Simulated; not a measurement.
# An N vacancy in wurtzite GaN, 95 atoms, charge +3, part 4 of 4

unnamed code, PAW. The steps go on from the part before.

**5. HSE06 on the same atoms**

Input file in.yaml:

```yaml
crystal:
  lattice:
    - [9.548238, 0.000000, 0.000000]
    - [0.000000, 11.025355, 0.000000]
    - [0.000000, 0.000000, 10.371236]
  atoms:
    - { symbol: Ga, position: [0.162392, 0.083598, 0.250779] }
    - { symbol: Ga, position: [0.164658, 0.082177, 0.752066] }
    - { symbol: Ga, position: [0.996732, 0.335523, 0.251076] }
    - { symbol: Ga, position: [0.999906, 0.330928, 0.753695] }
    - { symbol: Ga, position: [0.500910, 0.087617, 0.252683] }
    - { symbol: Ga, position: [0.499953, 0.081538, 0.754041] }
    - { symbol: Ga, position: [0.307793, 0.323257, 0.265613] }
    - { symbol: Ga, position: [0.330021, 0.329996, 0.745432] }
    - { symbol: Ga, position: [0.165861, 0.586729, 0.248528] }
    - { symbol: Ga, position: [0.163746, 0.581342, 0.752160] }
    - { symbol: Ga, position: [0.998255, 0.835869, 0.248518] }
    - { symbol: Ga, position: [0.999523, 0.832570, 0.750318] }
    - { symbol: Ga, position: [0.831084, 0.089060, 0.251059] }
    - { symbol: Ga, position: [0.834033, 0.081324, 0.753509] }
    - { symbol: Ga, position: [0.675849, 0.343662, 0.274145] }
    - { symbol: Ga, position: [0.670381, 0.329512, 0.744112] }
    - { symbol: Ga, position: [0.500420, 0.611358, 0.236968] }
    - { symbol: Ga, position: [0.500117, 0.584509, 0.742035] }
    - { symbol: Ga, position: [0.331425, 0.840844, 0.246737] }
    - { symbol: Ga, position: [0.333087, 0.836610, 0.750879] }
    - { symbol: Ga, position: [0.832076, 0.586709, 0.248035] }
    - { symbol: Ga, position: [0.834848, 0.581913, 0.749825] }
    - { symbol: Ga, position: [0.668401, 0.840942, 0.246537] }
    - { symbol: Ga, position: [0.666429, 0.834504, 0.747365] }
    - { symbol: Ga, position: [0.999337, 0.164255, 0.501713] }
    - { symbol: Ga, position: [0.999043, 0.167909, 0.001872] }
    - { symbol: Ga, position: [0.332486, 0.156482, 0.505046] }
    - { symbol: Ga, position: [0.332663, 0.166554, 0.000645] }
    - { symbol: Ga, position: [0.165139, 0.413513, 0.504722] }
    - { symbol: Ga, position: [0.165565, 0.418277, 0.999860] }
    - { symbol: Ga, position: [0.000490, 0.664825, 0.500202] }
    - { symbol: Ga, position: [0.999142, 0.669114, 0.999608] }
    - { symbol: Ga, position: [0.670357, 0.152775, 0.506873] }
    - { symbol: Ga, position: [0.665388, 0.169456, 0.003963] }
    - { symbol: Ga, position: [0.503398, 0.397422, 0.497412] }
    - { symbol: Ga, position: [0.499901, 0.418441, 0.958557] }
    - { symbol: Ga, position: [0.306517, 0.678489, 0.508103] }
    - { symbol: Ga, position: [0.329946, 0.670867, 0.994581] }
    - { symbol: Ga, position: [0.162617, 0.916865, 0.500614] }
    - { symbol: Ga, position: [0.164938, 0.918720, 0.998972] }
    - { symbol: Ga, position: [0.838117, 0.412288, 0.505512] }
    - { symbol: Ga, position: [0.833080, 0.418791, 0.000323] }
    - { symbol: Ga, position: [0.684465, 0.666167, 0.497393] }
    - { symbol: Ga, position: [0.670430, 0.671768, 0.993227] }
    - { symbol: Ga, position: [0.500620, 0.913396, 0.500665] }
    - { symbol: Ga, position: [0.500279, 0.918816, 0.999475] }
    - { symbol: Ga, position: [0.835967, 0.912902, 0.499904] }
    - { symbol: Ga, position: [0.833020, 0.919245, 0.999059] }
    - { symbol: N, position: [0.998959, 0.170389, 0.189888] }
    - { symbol: N, position: [0.999206, 0.165668, 0.689673] }
    - { symbol: N, position: [0.333137, 0.169761, 0.189436] }
    - { symbol: N, position: [0.333062, 0.163285, 0.691455] }
    - { symbol: N, position: [0.168126, 0.420136, 0.188830] }
    - { symbol: N, position: [0.165322, 0.415887, 0.690656] }
    - { symbol: N, position: [0.999700, 0.668898, 0.187708] }
    - { symbol: N, position: [0.000495, 0.665794, 0.687361] }
    - { symbol: N, position: [0.661651, 0.180835, 0.193178] }
    - { symbol: N, position: [0.666578, 0.161867, 0.693212] }
    - { symbol: N, position: [0.544838, 0.496814, 0.352942] }
    - { symbol: N, position: [0.499497, 0.415900, 0.686244] }
    - { symbol: N, position: [0.328782, 0.673404, 0.183195] }
    - { symbol: N, position: [0.331839, 0.666799, 0.687779] }
    - { symbol: N, position: [0.164633, 0.919621, 0.187119] }
    - { symbol: N, position: [0.165876, 0.915767, 0.687804] }
    - { symbol: N, position: [0.831089, 0.420663, 0.188753] }
    - { symbol: N, position: [0.835794, 0.416046, 0.691414] }
    - { symbol: N, position: [0.672019, 0.676174, 0.179506] }
    - { symbol: N, position: [0.666592, 0.664895, 0.682062] }
    - { symbol: N, position: [0.499850, 0.921506, 0.187992] }
    - { symbol: N, position: [0.499517, 0.915815, 0.687485] }
    - { symbol: N, position: [0.833368, 0.923098, 0.187322] }
    - { symbol: N, position: [0.833725, 0.915249, 0.687262] }
    - { symbol: N, position: [0.165339, 0.080397, 0.438272] }
    - { symbol: N, position: [0.165555, 0.085342, 0.939803] }
    - { symbol: N, position: [0.002025, 0.331036, 0.438574] }
    - { symbol: N, position: [0.999488, 0.334742, 0.941293] }
    - { symbol: N, position: [0.500253, 0.078768, 0.439987] }
    - { symbol: N, position: [0.499726, 0.085629, 0.941583] }
    - { symbol: N, position: [0.328404, 0.323496, 0.446209] }
    - { symbol: N, position: [0.331464, 0.333842, 0.938142] }
    - { symbol: N, position: [0.168535, 0.578818, 0.436667] }
    - { symbol: N, position: [0.165731, 0.584274, 0.938674] }
    - { symbol: N, position: [0.000804, 0.829230, 0.436728] }
    - { symbol: N, position: [0.999046, 0.834816, 0.937925] }
    - { symbol: N, position: [0.835795, 0.076968, 0.438168] }
    - { symbol: N, position: [0.831727, 0.086181, 0.941375] }
    - { symbol: N, position: [0.678340, 0.316639, 0.455650] }
    - { symbol: N, position: [0.667788, 0.334613, 0.936689] }
    - { symbol: N, position: [0.499670, 0.587660, 0.935377] }
    - { symbol: N, position: [0.333672, 0.832012, 0.435443] }
    - { symbol: N, position: [0.332796, 0.836453, 0.937366] }
    - { symbol: N, position: [0.839378, 0.577586, 0.436330] }
    - { symbol: N, position: [0.833602, 0.584461, 0.936685] }
    - { symbol: N, position: [0.664945, 0.827770, 0.435058] }
    - { symbol: N, position: [0.666145, 0.836675, 0.934361] }
  symmetry: { detect: false }
kpoints:
  mp_grid: { grid: [1, 1, 1], shift: [0.25, 0.25, 0.25] }
hamiltonian:
  xc: hse06
total_charge: 3
scf:
  occupations: { method: fermi_dirac, width: 0.01 }
output:
  forces: true
  eigenvalues: true
  populations: true
  charged_corrections: { epsilon: 9.5 }
  eigenstates: { kpoints: [[0.25, 0.25, 0.25]], e_range: [-6.0, 6.0], localisation: true }
  write_density: true
  write_potential: true
  elf: true
  volumetric_format: npy
```

Started as:

```
> dft run in.yaml --threads 11 --pin off --max-ram 154850MiB --runs-dir r --events-out ev --progress --plain --backend cuda --devices 0, --max-vram 75GiB
```

Standard output:

```text
Pseudopotentials: kind: paw
Functional definition: HSE06
  parameter a = 0.25
  parameter omega = 0.11/bohr
  exchange = pbe_x - a*pbe_x_sr(omega) + a*exact_x_sr(omega)
  correlation = pbe_c
Crystal: 95 atoms, lattice volume = 1091.808 Å³
Basis set: ecut = 420 eV, 21341 PW (Γ), exchange–correlation on 128×150×144 points (8 copies of the dense FFT grid, shifted against one another)
Bands: 523, of which v1, the nominal top of the filled ones, is band 428 counted from 1 (427 counted from 0)
Symmetry: 1 space group operations
k-points: 1
Non-local potential: Ga, projectors of the file, l = 0: 2, l = 1: 2, l = 2: 3, l = 3: 1
Non-local potential: N, projectors of the file, l = 0: 2, l = 1: 2, l = 2: 1
PAW form: soft (Blöchl's): semilocal exchange-correlation on the pseudo side does not see the compensation charge
PAW frozen core: Ga, regenerated for the run's functional, and the local potential with it (the file was generated under x = pbe(κ = 0.804, μ = 0.2195149727645171), c = pbe(β = 0.06672455060314922))
PAW frozen core: N, regenerated for the run's functional, and the local potential with it (the file was generated under x = pbe(κ = 0.804, μ = 0.2195149727645171), c = pbe(β = 0.06672455060314922))
PAW one-centre angular grid: Ga, 590 points (default); XC on 64 Gauss nodes
PAW one-centre angular grid: N, 110 points (default); XC on 64 Gauss nodes
Initial density: superposition of atomic densities (neutral atoms scaled as one to the charged cell's electrons: chi_scale 0, normalization atom), corrected by the library's trained network
Initial wavefunctions: pseudopotential atomic-orbital guess
Functional: x = pbe(κ = 0.804, μ = 0.2195149727645171), c = pbe(β = 0.06672455060314922), warm-up for x = pbe(κ = 0.804, μ = 0.2195149727645171) + 0.25 (exact − pbe) at short range (hse, ω = 0.20786987370883472 Å⁻¹), c = pbe(β = 0.06672455060314922); HSE06 as pw.x's `hse` composes it (authors' and Libxc's form: `xc: wpbeh`)
SCF iter   1: F=—  HF=-199702.311167 eV  |F-HF|=—  |Δ(HF+E_count)|=         —  Δρ=1.69e-2  dr2=3.09e0  ethr=1.77e-3  ⟨swp⟩=9.0  Hψ=2409  notcnv=0
preconditioner: auto → none  [insulator: Δε(μ)=1.733 eV  Ē_g=16.809 eV  σ=0.010 eV  W_gap=1.00  n_scr=330 (ndim 8)  ℏωp=32.9 eV  f_vac=0.007  D(μ)=0.00/eV (n_scr^D=0)]
iter 2 solved again at ethr=2.49e-5 eV; its pass at ethr=3.61e-4 eV (dr2=2.13e-1 eV) is discarded
[... 5 lines of SCF cycles left out ...]
SCF iter   7: F=—  HF=-199701.202161 eV  |F-HF|=—  |Δ(HF+E_count)|=   1.35e-3  Δρ=2.27e-4  dr2=6.90e-4  ethr=1.63e-7  ⟨swp⟩=5.0  Hψ=1138  notcnv=0  defer=7
SCF iter   8: F=-199701.202216 eV  HF=-199701.202261 eV  |F-HF|=4.45e-5  |Δ(HF+E_count)|=   9.95e-5  Δρ=5.94e-5  dr2=5.38e-5  ethr=8.06e-8  ⟨swp⟩=5.0  Hψ=1193  notcnv=0  defer=2
SCF 1 stopped early in 8 iterations: F = -199701.202216 eV  dr2 = 5.38e-5
Initial density: handed on by an earlier stage of this run
Initial wavefunctions: those handed on with the density
Functional: x = pbe(κ = 0.804, μ = 0.2195149727645171) + 0.25 (exact − pbe) at short range (hse, ω = 0.20786987370883472 Å⁻¹), c = pbe(β = 0.06672455060314922); HSE06 as pw.x's `hse` composes it (authors' and Libxc's form: `xc: wpbeh`)
Exchange kernel: α = 0.2500, screened, ω = 0.2079 Å⁻¹, Wigner–Seitz truncation, v(0) = 917.3980 eV·Å³, q-mesh 1×1×1, nearest image of the exchange supercell L = 9.55 Å, pair-density grid 48×54×50, without the augmentation charges, whose exchange is taken in its separable form (sized by the pseudopotential files, 64×75×72 at the most), smooth part of the exchange summed in real space on grids 64×78 [...]
Frozen-core exchange: fock
SCF iter   1: F=—  HF=-199725.105907 eV  |F-HF|=—  |Δ(HF+E_count)|=         —  Δρ=1.77e-2  dr2=1.44e0  ethr=6.29e-8  ⟨swp⟩=15.0  Hψ=3441  notcnv=0
preconditioner: auto → none  [insulator: Δε(μ)=2.778 eV  Ē_g=19.575 eV  σ=0.010 eV  W_gap=1.00  n_scr=330 (ndim 8)  ℏωp=32.9 eV  f_vac=0.014  D(μ)=0.00/eV (n_scr^D=0)]
[... 4 lines left out ...]
SCF iter   6: F=—  HF=-199724.776259 eV  |F-HF|=—  |Δ(HF+E_count)|=   1.03e-3  Δρ=4.67e-4  dr2=4.39e-3  ethr=6.29e-8  ⟨swp⟩=4.0  Hψ=2061  notcnv=0
SCF iter   7: F=—  HF=-199724.788278 eV  |F-HF|=—  |Δ(HF+E_count)|=   1.20e-2  Δρ=6.47e-4  dr2=6.15e-3  ethr=6.29e-8  ⟨swp⟩=6.0  Hψ=1944  notcnv=0
SCF iter   8: F=-199724.786925 eV  HF=-199724.787057 eV  |F-HF|=1.32e-4  |Δ(HF+E_count)|=   1.22e-3  Δρ=8.71e-5  dr2=1.71e-4  ethr=6.29e-8  ⟨swp⟩=4.0  Hψ=1316  notcnv=0
SCF 2 stopped early in 8 iterations: F = -199724.786925 eV  dr2 = 1.71e-4
  Residual-converged pass: ⟨swp⟩=4.0  Hψ=1454  notcnv=0  max |occ|·‖R‖ = 6.3e-6 eV (tolerance 6.7e-6 eV)  dr2=1.70e-4  dr2_onsite=9.28e-6  max |Δocc| = 0.0e0
[... from here the SCF cycle lines were not kept, up to the last twenty ...]
hybrid outer 1: dexx = +4.398e-1 eV, tail = 1.30e-3 eV
SCF iter   1: F=—  HF=-199724.775341 eV  |F-HF|=—  |Δ(HF+E_count)|=         —  Δρ=8.02e-5  dr2=1.05e-4  ethr=7.60e-7  ⟨swp⟩=11.0  Hψ=1391  notcnv=0
preconditioner: auto → none  [insulator: Δε(μ)=2.677 eV  Ē_g=19.391 eV  σ=0.010 eV  W_gap=1.00  n_scr=330 (ndim 8)  ℏωp=32.9 eV  f_vac=0.017  D(μ)=0.00/eV (n_scr^D=0)]
SCF iter   2: F=—  HF=-199724.775342 eV  |F-HF|=—  |Δ(HF+E_count)|=   1.17e-6  Δρ=2.50e-5  dr2=1.20e-5  ethr=9.86e-9  ⟨swp⟩=4.0  Hψ=1486  notcnv=0
[... 3 lines of SCF cycles left out ...]
SCF iter   6: F=—  HF=-199724.775371 eV  |F-HF|=—  |Δ(HF+E_count)|=   2.70e-8  Δρ=1.38e-6  dr2=2.21e-8  ethr=1.86e-11  ⟨swp⟩=7.0  Hψ=1221  notcnv=0  defer=15
SCF iter   7: F=-199724.775371 eV  HF=-199724.775371 eV  |F-HF|=6.66e-9  |Δ(HF+E_count)|=   1.51e-9  Δρ=8.10e-7  dr2=1.80e-8  ethr=2.26e-12 (applied; sched 1.43e-12)  ⟨swp⟩=6.0  Hψ=1241  notcnv=0  defer=5
SCF 3 converged in 7 iterations: F = -199724.775371 eV  dr2 = 1.80e-8
  Residual-converged pass: ⟨swp⟩=3.0  Hψ=952  notcnv=0  max |occ|·‖R‖ = 2.9e-6 eV (tolerance 3.1e-6 eV)  dr2=1.82e-8  dr2_onsite=1.08e-9  max |Δocc| = 0.0e0
hybrid outer 2: dexx = +2.804e-5 eV, tail = 4.35e-7 eV, Δε = 5.12e-3 eV (about 1.13e-4 eV left of the loop's levels), ΔF = 8.89e-3 eV/Å (tail 9.84e-4)
NSCF: frozen V_eff on 1 k-points
hybrid SCF converged: 2 outer / 15 inner (+8 warm-up), last move |dexx| = 2.80e-5 eV, tail = 4.35e-7 eV
Stability not checked: this state was not tested for a lower state beside it, because the functional holds exact exchange (a hybrid, or Hartree-Fock), whose exchange loop this test does not read (fock_operator; see scf.lower_state_search)
Free energy (F): -199724.775365 eV
Harris-Foulkes:  -199724.775365 eV  (|F-HF|=6.66e-9)
Internal energy: -199724.775365 eV  (E = F + TS)
E sigma→0 (E₀):  -199724.775365 eV
Fermi energy:    10.076947 eV
--- Per-component energies (eV) ---
  E_band       = -2251.840790
  E_kinetic    = 11683.009352
  E_local      = -94966.287140  (includes V_loc(G=0)·N_el)
  E_nonlocal   = 22737.707102
  E_hartree    = 43934.116744
  E_xc         = -4902.223499
  E_vxc        = -5055.273736  (∫ρ·V_xc dr)
  E_exx        = -2957.143888  (= α·E_x^exact, valence–valence)
  E_paw        = -99984.806013  (= ΣΔE_a)
  E_vpaw       = -18604.930392  (= ΣTr[D̂ρ^β])
  E_aug_tail   = 0.001436  (compensation charges beyond the density's cutoff)
  E_ewald      = -75273.496377
  E_core_change = 4.346917  (= ΣΔE_core)
  E_smearing   = -0.000000  (= −TS)
  E_closure    = 0.000001  (closes the sum)
  E_deformation_potential = 53.920450  (in the stress; not in F)
  Σ components = -199724.775365   (vs F -199724.775365, Δ=-2.91e-11)
--- Forces (eV/Å), atoms counted from 1 ---
  atom   1  Ga    -0.01835108    -0.03923286    -0.01979495
  atom   2  Ga    -0.00103476     0.01043961    -0.01491970
[... 4 atoms left out ...]
  atom   7  Ga    -0.15177346    -0.09536255     0.07148014
[... 7 atoms left out ...]
  atom  15  Ga     0.12341870    -0.05014112     0.10713976
[... 1 atom left out ...]
  atom  17  Ga     0.09075625    -0.01975377    -0.00996689
[... 17 atoms left out ...]
  atom  35  Ga     0.06763370    -0.09401357    -0.08489215
  atom  36  Ga     0.00864025    -0.02638983    -0.18535969
  atom  37  Ga    -0.16719210     0.06742527     0.05291552
[... 5 atoms left out ...]
  atom  43  Ga     0.19311784     0.05821565     0.04269983
[... 15 atoms left out ...]
  atom  59  N     -0.16894858     0.11658209    -0.10930103
[... 1 atom left out ...]
  atom  61  N      0.12147889    -0.05401422     0.07267151
  atom  62  N      0.03705505    -0.02108971    -0.09739605
[... 4 atoms left out ...]
  atom  67  N     -0.09855505    -0.00771134     0.03944306
[... 13 atoms left out ...]
  atom  81  N      0.09187279     0.08800708     0.06397708
[... 8 atoms left out ...]
  atom  90  N      0.01360540    -0.12260202     0.05724334
[... 5 atoms left out ...]
  max |Σ_I F_I| component: 1.56e-3 eV/Å
--- Charged-cell corrections in eV (Makov–Payne, q = +3.000 e, ε = 9.500) ---
  F (periodic)     = -199724.775365  (uncorrected; the corrections below are reported, never added to it)
  E_corr1          = +1.869470  (monopole, q²α_M/2εL)
  F Makov-Payne    = -199722.905895  (F + E_corr1; no measured alignment; for a localised charge, not one spread in a band: unchecked)
--- Band table (eV) ---
  k-point 0: bands = [... 416 lower levels ..., "7.8564", "7.9095", "8.0177", "8.0604", "8.1459", "8.1976", "8.2657", "8.3134", "8.3795", "8.5326", "8.6472", "8.7387", "11.4152", "12.2992", "13.1941", "13.3880", "13.8401", "13.9282", "13.9922", "14.3434", "14.4661", "14.6082", "14.6701", "14.7275", ... 83 higher levels ...]
--- Löwdin populations: 95 sites ---
  site symbol       q [e]
     0     Ga     12.1458
     1     Ga     12.1480
[... 14 atoms left out ...]
    16     Ga     12.1799
[... 17 atoms left out ...]
    34     Ga     12.1651
[... 1 atom left out ...]
    36     Ga     12.1199
[... 5 atoms left out ...]
    42     Ga     12.1369
[... 15 atoms left out ...]
    58      N      5.7523
[... 2 atoms left out ...]
    61      N      5.7614
[... 4 atoms left out ...]
    66      N      5.7762
[... 13 atoms left out ...]
    80      N      5.7581
[... 8 atoms left out ...]
    89      N      5.7600
[... 5 atoms left out ...]
  spilling = 0.002295 (of n_electrons = 856.000000)
```

It took 37 s on 1 × NVIDIA H100 80GB HBM3 with 11 threads of AMD EPYC 7R13, shared host; peak host memory 4.2 GiB.

Spacing of the frontier levels at the single k point (¼, ¼, ¼): 2.68 eV (8.739 to 11.415 eV).

Frontier states and how far they spread:

```csv
level (eV),spin,filling,atoms sharing it,main element,its share,largest atom
-0.54,both,2.00,44.0,N,0.83,–
-0.47,both,2.00,55.7,N,0.83,–
-0.43,both,2.00,44.7,N,0.84,–
-0.36,both,2.00,39.0,N,0.83,–
-0.21,both,2.00,24.7,N,0.85,N59 (0.16)
-0.09,both,2.00,19.5,N,0.86,N59 (0.19)
0.00,both,2.00,29.8,N,0.86,N59 (0.13)
2.68,both,0.00,19.4,Ga,0.57,–
```

Density in a lattice plane of the grid's cell (edges 11.03 and 10.37 Å, at 0.499 of the third edge), which holds Ga and N.

Values in e/Å³, 12 rows by 12 columns:
```
 0.51  3.35  0.46  0.05  0.27  8.16  0.68  3.38  0.52  0.05  0.15  0.47
 0.19  0.80  0.17  0.03  0.08  0.14  0.20  0.67  0.16  0.03  0.06  0.09
 0.65 46.16  0.37  0.04  0.28  1.20  0.59 43.91  0.40  0.05  0.27  1.26
 0.54  0.39  0.14  0.05  0.46  3.38  0.57  0.70  0.17  0.05  0.46  3.42
 0.18  0.09  0.06  0.03  0.22  0.70  0.14  0.06  0.05  0.03  0.18  0.77
 0.65  1.37  0.25  0.08  1.12 31.36  0.15  0.06  0.05  0.04  0.45 46.97
 0.63  3.37  0.35  0.05  0.20  0.63  0.86  0.16  0.04  0.05  0.16  0.45
 0.18  0.78  0.17  0.03  0.06  0.36  2.32  0.54  0.14  0.04  0.06  0.09
 0.61 46.22  0.47  0.06  0.05  0.10  0.32 16.62  2.02  0.06  0.24  1.27
 0.64  0.41  0.16  0.04  0.02  0.03  0.06  0.67  0.37  0.06  0.36  3.41
 0.19  0.09  0.07  0.03  0.04  0.08  0.06  0.08  0.07  0.03  0.15  0.74
 0.67  1.47  0.30  0.06  0.26  6.93  0.47  1.12  0.29  0.04  0.37 46.94
```
Columns run along the first of these edges and rows up along the second, over one cell in 12 and 12 even steps from the bottom left corner. Atoms in the plane (fractional): Ga at (0.09, 0.25), Ga at (0.08, 0.75), Ga at (0.61, 0.24), Ga at (0.58, 0.74), Ga at (0.40, 0.50), Ga at (0.42, 0.96), Ga at (0.91, 0.50), Ga at (0.92, 1.00), N at (0.42, 0.69), N at (0.92, 0.19), N at (0.92, 0.69), N at (0.08, 0.44), N at (0.09, 0.94), N at (0.59, 0.94).

ELF in the same plane.

Ten even steps from ' ' (-0.04) to '@' (0.84):
```
**%%..%%%%::  ..::......++%%..##%%::  ..::::..::
**@@@@@@**..  ....::::::++@@%%@@##..    ......::
::------::..    ........::======::        ......
::..  ..::..  ..--**##**::..  ..::..  ..--**##**
++..  ..::..  ::##@@**@@++......::..  ::##@@**@@
%%::::::....  ::##%%--%%##::::::....  ::##%%--%%
==..          ..==%%@@%%++::......    ..==%%@@%%
::::----..    ..::::::::::..          ..::::..::
==@@@@@@**......::  ..::::::......    ..::  ::..
%%##..@@##..  ..::....--##**--::..    ..::::..::
##@@@@@@++..    ....++@@@@%%**--..      ......::
::------::..    ..::##@@%%@@++::::..      ......
::..  ..::..    ..::++##%%++....::......--**##**
**..  ..::....  ....--==--::  ..::::....##@@**@@
%%::::::....        ......::::::::..  ..**%%--%%
==..              ................    ..==##@@%%
::--==--..      ..::::::--==--::..    ..::::..::
==@@@@@@**::  ..::::....==@@@@@@**..  ..::..--  
```
Columns run along the first of these edges and rows up along the second, over one cell in 24 and 18 even steps from the bottom left corner. Atoms in the plane (fractional): Ga at (0.09, 0.25), Ga at (0.08, 0.75), Ga at (0.61, 0.24), Ga at (0.58, 0.74), Ga at (0.40, 0.50), Ga at (0.42, 0.96), Ga at (0.91, 0.50), Ga at (0.92, 1.00), N at (0.42, 0.69), N at (0.92, 0.19), N at (0.92, 0.69), N at (0.08, 0.44), N at (0.09, 0.94), N at (0.59, 0.94).

Both are smooth fields of the valence electrons: close to the nuclei they are not physical.

The highest ELF values outside the cores: 0.87 beside N, off the lines to its neighbours, 0.6 Å from N; 0.87 on the N–Ga line, 0.7 Å from N; 0.86 in the shell around N, 0.6 Å from N.

**6. What came out**

This closing draws on all 4 parts.

```
                   level        time  top filled to lowest empty (eV)
      PBEsol, relaxation   9 s (GPU)                             1.27
                   HSE06  36 s (GPU)                             2.22
HSE06, at the band's top  37 s (GPU)                             2.68
```

| quantity | value |
| --- | --- |
| relaxation | 8 recorded steps, 2.19 eV gained |
| largest shift | 0.45 Å (Ga17) |
| barrier forwards, backwards | 2.77, 2.77 eV |
| jump | N by 3.21 Å |
| band iterations | 18 |
| top less start by HSE06 | 3.00 eV |

**Reading.** Relaxation gains 2.19 eV, with shifts up to 0.45 Å (Ga17). The PBEsol barrier is 2.77 eV forwards and 2.77 eV back, about 107 times kT at 300 K, without charge corrections. The cell's size and k points aren't converged for it. The top is a first-order saddle. On the same two geometries HSE06 gives 3.00 eV. At the same k points, PBEsol gives a spacing 0.95 eV smaller than the 2.22 eV of HSE06. In a defect cell this spacing can involve defect levels, so it need not be the gap.
